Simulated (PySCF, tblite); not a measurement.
# C6H4BrNO2: geometry, infrared bands and NMR shifts

Aim: predict the infrared bands and NMR shifts of C6H4BrNO2 (`O=Cc1ccn(C=O)c1Br`).

The runs use tblite 0.8.0 and PySCF 2.14.0, with density-fitted response routines of our own; the level of theory stands in each step. All values are computed, except where a source is named. Atoms count from 0, in the outputs and in this text.

### 1 Starting geometry

14 atoms, charge 0, multiplicity 1; geometry from: force field or distance geometry start.

Bonds of the start (Å): O0–C1 1.23, C1–C2 1.44, C2–C3 1.44, C3–C4 1.38, C4–N5 1.38, N5–C6 1.39, C6–O7 1.22, N5–C8 1.39, C8–Br9 1.92, C8–C2 1.39, C1–H10 1.11, C3–H11 1.07, C4–H12 1.09, C6–H13 1.10.

### 2 Optimising the geometry with GFN2-xTB

Job settings and geometry (Å):

```
{"job": {"kind": "relax", "xc": "GFN2-xTB", "basis": "xTB"}, "charge": 0, "multiplicity": 1}
O      3.447900     0.332700    -0.375300
C      2.514700    -0.423200    -0.104700
C      1.134500    -0.023200    -0.085900
C      0.627100     1.285700    -0.403300
C     -0.742300     1.242000    -0.265400
N     -1.131100    -0.031300     0.096400
C     -2.440500    -0.452600     0.316900
O     -3.355000     0.347300     0.187500
C      0.024900    -0.801400     0.210700
Br     0.071500    -2.652100     0.704000
H      2.728500    -1.478200     0.165900
H      1.215400     2.140100    -0.672600
H     -1.492600     2.017400    -0.407500
H     -2.603700    -1.503600     0.611200
```

The run is started by

```console
> OMP_NUM_THREADS=1 python probes_run.py task.json out
```

The driver reads the jobs from task.json and runs them one after another.

Output:

```text
step      E/eV     max force
  0    -815.99291    2.315
  1    -816.03452    2.787
  2    -816.11914    0.554
  3    -816.13279    0.392
  4    -816.14788    0.292
  5    -816.15090    0.193
  6    -816.15357    0.158
  7    -816.15691    0.183
  8    -816.15890    0.150
  9    -816.16078    0.120
 10    -816.16188    0.089
 11    -816.16260    0.089
 12    -816.16306    0.065
 13    -816.16338    0.049
 14    -816.16367    0.050
 15    -816.16400    0.048
 16    -816.16434    0.046
 17    -816.16459    0.040
 18    -816.16475    0.043
 19    -816.16489    0.047
 20    -816.16505    0.037
 21    -816.16519    0.029
 22    -816.16526    0.017
 23    -816.16530    0.022
 24    -816.16535    0.023
 25    -816.16539    0.022
 26    -816.16543    0.014
 27    -816.16545    0.013
 28    -816.16546    0.012
 29    -816.16547    0.013
 30    -816.16550    0.015
 31    -816.16552    0.012
 32    -816.16553    0.007
```

Step by step:

```csv
step,energy from step 0 (eV),largest force (eV/Å)
0,0.0000,2.3152
1,-0.0416,2.7866
2,-0.1262,0.5541
3,-0.1399,0.3916
4,-0.1550,0.2918
5,-0.1580,0.1929
6,-0.1607,0.1585
7,-0.1640,0.1830
8,-0.1660,0.1503
9,-0.1679,0.1203
10,-0.1690,0.0886
11,-0.1697,0.0894
12,-0.1701,0.0650
13,-0.1705,0.0492
14,-0.1708,0.0503
15,-0.1711,0.0482
16,-0.1714,0.0461
17,-0.1717,0.0403
18,-0.1718,0.0428
19,-0.1720,0.0465
20,-0.1721,0.0365
21,-0.1723,0.0288
22,-0.1723,0.0172
23,-0.1724,0.0222
24,-0.1724,0.0228
25,-0.1725,0.0217
26,-0.1725,0.0137
27,-0.1725,0.0125
28,-0.1726,0.0121
29,-0.1726,0.0127
30,-0.1726,0.0145
31,-0.1726,0.0121
32,-0.1726,0.0073
```

Distances of close pairs at the start and the end, largest changes first:

```csv
bond,before (Å),after (Å),change (Å)
C8–Br9,1.916,1.865,-0.050
C6–O7,1.222,1.193,-0.029
O0–C1,1.231,1.203,-0.028
C3–C4,1.377,1.352,-0.025
N5–C8,1.394,1.373,-0.021
C1–C2,1.437,1.456,+0.019
C4–H12,1.088,1.072,-0.017
C2–C8,1.387,1.376,-0.011
```

The next job starts from the end point, and lists it.

### 3 Harmonic vibrations with GFN2-xTB

Job settings and geometry (Å):

```
{"job": {"kind": "ir", "xc": "GFN2-xTB", "basis": "xTB"}, "charge": 0, "multiplicity": 1}
O      3.447550     0.299649    -0.369150
C      2.520181    -0.418057    -0.100381
C      1.123681    -0.007337    -0.093032
C      0.608993     1.295628    -0.396980
C     -0.736449     1.246338    -0.271259
N     -1.110820    -0.036415     0.100935
C     -2.421000    -0.437079     0.315716
O     -3.359693     0.290669     0.200881
C      0.032145    -0.790179     0.206379
Br    -0.004456    -2.591697     0.689289
H      2.669575    -1.482019     0.170000
H      1.215298     2.134985    -0.670377
H     -1.492983     1.992986    -0.407142
H     -2.492701    -1.497945     0.602955
```

Output:

```text
mode    cm-1     km/mol
  1      70.9      7.34
  2     123.2      6.11
  3     130.1     10.97
  4     153.6      9.74
  5     154.7      4.35
  6     249.4      0.14
  7     284.7      8.71
  8     285.2     10.38
  9     341.7      0.19
 10     408.3      1.13
 11     569.6      5.38
 12     592.9      0.09
 13     648.3      0.97
 14     730.7     54.74
 15     764.3     32.65
 16     798.4     13.05
 17     846.6      6.52
 18     920.6      1.36
 19     927.5      5.10
 20     982.4      7.56
 21    1010.1     11.16
 22    1078.4      2.24
 23    1160.8    141.93
 24    1287.9     38.35
 25    1343.5    109.96
 26    1352.1    139.67
 27    1386.2     52.48
 28    1392.5     40.93
 29    1483.8    245.88
 30    1558.2     40.04
 31    1744.3    504.33
 32    1778.9    449.29
 33    2766.7    101.07
 34    2848.0     63.61
 35    3177.6      1.86
 36    3193.1      0.02
```

The strongest bands and the atoms that carry them (share of the mass-weighted mode):

```csv
cm⁻¹,km/mol,atoms
1161,141.9,"H12 34 %, H11 24 %, N5 11 %"
1344,110.0,"N5 28 %, C2 28 %, H13 17 %"
1352,139.7,"H10 35 %, N5 23 %"
1484,245.9,"C2 38 %, C8 25 %, C4 20 %"
1744,504.3,"C1 58 %, O0 39 %"
1779,449.3,"C6 57 %, O7 40 %"
2767,101.1,H10 94 %
2848,63.6,H13 93 %
```

### 4 Shielding tensors: PBE0/pcSseg-1

Same as in step 3 but for these lines:

```diff
@@ -1,2 +1,2 @@
-{"job": {"kind": "ir", "xc": "GFN2-xTB", "basis": "xTB"}, "charge": 0, "multiplicity": 1}
+{"job": {"kind": "nmr", "xc": "PBE0", "basis": "pcSseg-1"}, "charge": 0, "multiplicity": 1}
 O      3.447550     0.299649    -0.369150
```

Method: GIAO PBE0/pcSseg-1 NMR shielding, non-relativistic, gas phase.

Output:

```text
coarse grid: 63784 points
cycle   1  E = -3008.9691448936  dE =  1.116e+00  |g| = 1.366e+00  |ddm| = 4.099e+00
cycle   2  E = -3004.7716776725  dE =  4.197e+00  |g| = 3.830e+00  |ddm| = 7.521e+00
cycle   3  E = -3009.0695017211  dE = -4.298e+00  |g| = 8.467e-01  |ddm| = 7.395e+00
cycle   4  E = -3009.2560636759  dE = -1.866e-01  |g| = 2.793e-01  |ddm| = 1.132e+00
cycle   5  E = -3009.2677724646  dE = -1.171e-02  |g| = 1.420e-01  |ddm| = 3.496e-01
cycle   6  E = -3009.2713666338  dE = -3.594e-03  |g| = 5.337e-02  |ddm| = 1.488e-01
cycle   7  E = -3009.2719043035  dE = -5.377e-04  |g| = 1.408e-02  |ddm| = 4.515e-02
cycle   8  E = -3009.2719387206  dE = -3.442e-05  |g| = 9.032e-03  |ddm| = 1.716e-02
cycle   9  E = -3009.2719546021  dE = -1.588e-05  |g| = 2.267e-03  |ddm| = 1.187e-02
cycle  10  E = -3009.2719555438  dE = -9.417e-07  |g| = 1.368e-03  |ddm| = 3.659e-03
final grid: 135224 points
cycle  11  E = -3009.2719687159  dE =  9.212e-07  |g| = 2.515e-03  |ddm| = 4.452e-03
cycle  12  E = -3009.2719646789  dE =  4.037e-06  |g| = 5.055e-03  |ddm| = 7.510e-03
cycle  13  E = -3009.2719700692  dE = -5.390e-06  |g| = 4.794e-04  |ddm| = 5.166e-03
cycle  14  E = -3009.2719701191  dE = -4.988e-08  |g| = 5.896e-05  |ddm| = 4.438e-04
cycle  15  E = -3009.2719701199  dE = -7.731e-10  |g| = 1.368e-05  |ddm| = 6.211e-05
converged SCF energy = -3009.2719701199

GIAO shielding tensors (ppm)
atom      isotropic    diamagn.    paramagn.     s11        s22        s33       span
  0 O     -330.318     396.211    -726.529   -973.815   -417.194    400.055   1373.869
  1 C        0.359     240.490    -240.131    -93.586     -4.298     98.962    192.548
  2 C       52.249     264.648    -212.399     -5.089     24.615    137.222    142.311
  3 C       67.564     250.170    -182.606    -19.197     52.112    169.778    188.975
  4 C       60.792     251.362    -190.570    -22.748     61.048    144.076    166.824
  5 N       36.011     338.355    -302.344    -53.941     15.262    146.714    200.655
  6 C       26.063     242.951    -216.888    -82.990     71.428     89.752    172.741
  7 O     -175.537     396.789    -572.325   -585.499   -312.781    371.670    957.169
  8 C       56.252     250.201    -193.949     -2.663     68.082    103.337    106.000
  9 Br    2233.012    3121.431    -888.419   1539.940   2293.806   2865.290   1325.350
 10 H       21.307      27.272      -5.965     16.752     21.025     26.144      9.391
 11 H       24.446      32.539      -8.094     21.288     25.638     26.411      5.123
 12 H       24.011      31.729      -7.717     19.840     26.069     26.125      6.285
 13 H       22.344      27.100      -4.756     15.760     22.045     29.227     13.467
```

It took 85 s on 1 thread of Intel Xeon at 2.70GHz, shared host; peak memory 1 GiB.

The references, computed at this level on geometries of the same kind, shield at (ppm): 1H TMS 31.72, 13C TMS 186.9, 15N NH3 267.7, 17O H2O 336.1, 79Br HBr 2622. Their shielding less the atom's gives the shift. The references are single molecules in the gas phase, so shifts against H2O, NH3, PH3, H3PO4 or CFCl3 are not on the usual liquid scales and can be off by tens of ppm.

```csv
atoms,environment,σ (ppm),δ (ppm),δ scaled to CDCl3
C1,aldehyde carbonyl carbon,0.4,186.6,180.2
C6,amide carbonyl carbon,26.1,160.9,155.1
C2,substituted aromatic carbon,52.2,134.7,129.5
C8,aromatic carbon bearing bromine,56.3,130.7,110.8
C4,aromatic CH next to a ring nitrogen,60.8,126.1,121.2
C3,aromatic CH,67.6,119.4,114.6
H10,hydrogen on an aldehyde carbonyl carbon,21.31,10.41,9.92
H13,hydrogen on an amide carbonyl carbon,22.34,9.37,8.94
H12,hydrogen on an aromatic CH next to a ring nitrogen,24.01,7.71,7.37
H11,hydrogen on an aromatic CH,24.45,7.27,6.96
O0,aldehyde oxygen,-330.3,666.4,–
O7,amide-type carbonyl oxygen,-175.5,511.6,–
N5,pyrrole-type ring nitrogen,36.0,231.7,–
Br9,bromine bonded to C,2233,389,–
```

The scaled column applies a straight-line fit of computed shieldings to shifts measured in CDCl3, with any fitted terms for Cl, Br or S neighbours (root-mean-square error 0.16 ppm for H, 1.9 ppm for C).

The run also stored atomic charges by several schemes (e):

```csv
atoms,Mulliken,IAO,Hirshfeld,ESP fit
O0,-0.35,-0.39,-0.23,-0.44
C1,0.39,0.25,0.11,0.39
C2,-0.39,-0.10,-0.05,0.20
C3,-0.03,-0.17,-0.06,-0.28
C4,0.19,-0.09,-0.01,-0.24
N5,-0.67,-0.10,-0.01,0.37
C6,0.46,0.33,0.16,0.36
O7,-0.36,-0.40,-0.22,-0.43
C8,0.39,-0.02,0.03,-0.52
Br9,-0.03,0.08,0.06,0.11
```

Mayer bond orders: O0–C1 1.99, C1–C2 1.04, C2–C3 1.27, C3–C4 1.60, C4–N5 1.04, N5–C6 0.98, C6–O7 2.00, N5–C8 0.99, C8–Br9 1.10, C8–C2 1.32.

Ring of atoms C2, C3, C4, N5, C8: NICS(0) -10.1, NICS(1) -8.8, NICS(1)zz -19.2 ppm (means of both faces).

### 5 What came out

| quantity | value |
| --- | --- |
| strongest single infrared mode (GFN2-xTB) | 1744 cm⁻¹, 504 km/mol |
| zero-point energy (GFN2-xTB) | 55.1 kcal/mol |
| 13C shifts against TMS (PBE0/pcSseg-1) | 186.6, 160.9, 134.7, 130.7, 126.1, 119.4 ppm |
| 1H shifts against TMS (PBE0/pcSseg-1) | 10.41, 9.37, 7.71, 7.27 ppm |
| 17O shifts against H2O (PBE0/pcSseg-1) | 666.4, 511.6 ppm |
| 15N shifts against NH3 (PBE0/pcSseg-1) | 231.7 ppm |
| 79Br shifts against HBr (PBE0/pcSseg-1) | 389 ppm |

What this shows: Over 32 steps the energy fell by 0.173 eV; of the close pairs, C8–Br9 changed most, 1.916 to 1.865 Å. All 36 modes are real, so the xTB geometry is a minimum. The strongest single mode, at 1744 cm⁻¹, moves mainly C1 and O0. Unscaled tight-binding wavenumbers are off by several per cent, some by more. Its intensities can rank the bands wrongly. C8 stands next to heavy halogen, whose spin-orbit shielding this run leaves out, so the computed shift lies too far downfield, most of all for carbon beside Br or I. C1 (aldehyde carbonyl carbon) lies farthest downfield among carbon, at 186.6 ppm; low-lying n→π* states of the double bond to the heteroatom give a large paramagnetic term (-240 ppm). The most deshielded hydrogen is H10 (hydrogen on an aldehyde carbonyl carbon), at 10.41 ppm: deshielded by the polar, anisotropic C=O bond. NICS(1)zz of -19 ppm above the planar ring from C2 marks a diatropic (aromatic) ring current. Spin-orbit coupling is left out, which matters for shieldings and couplings at and beside the heavy atoms.
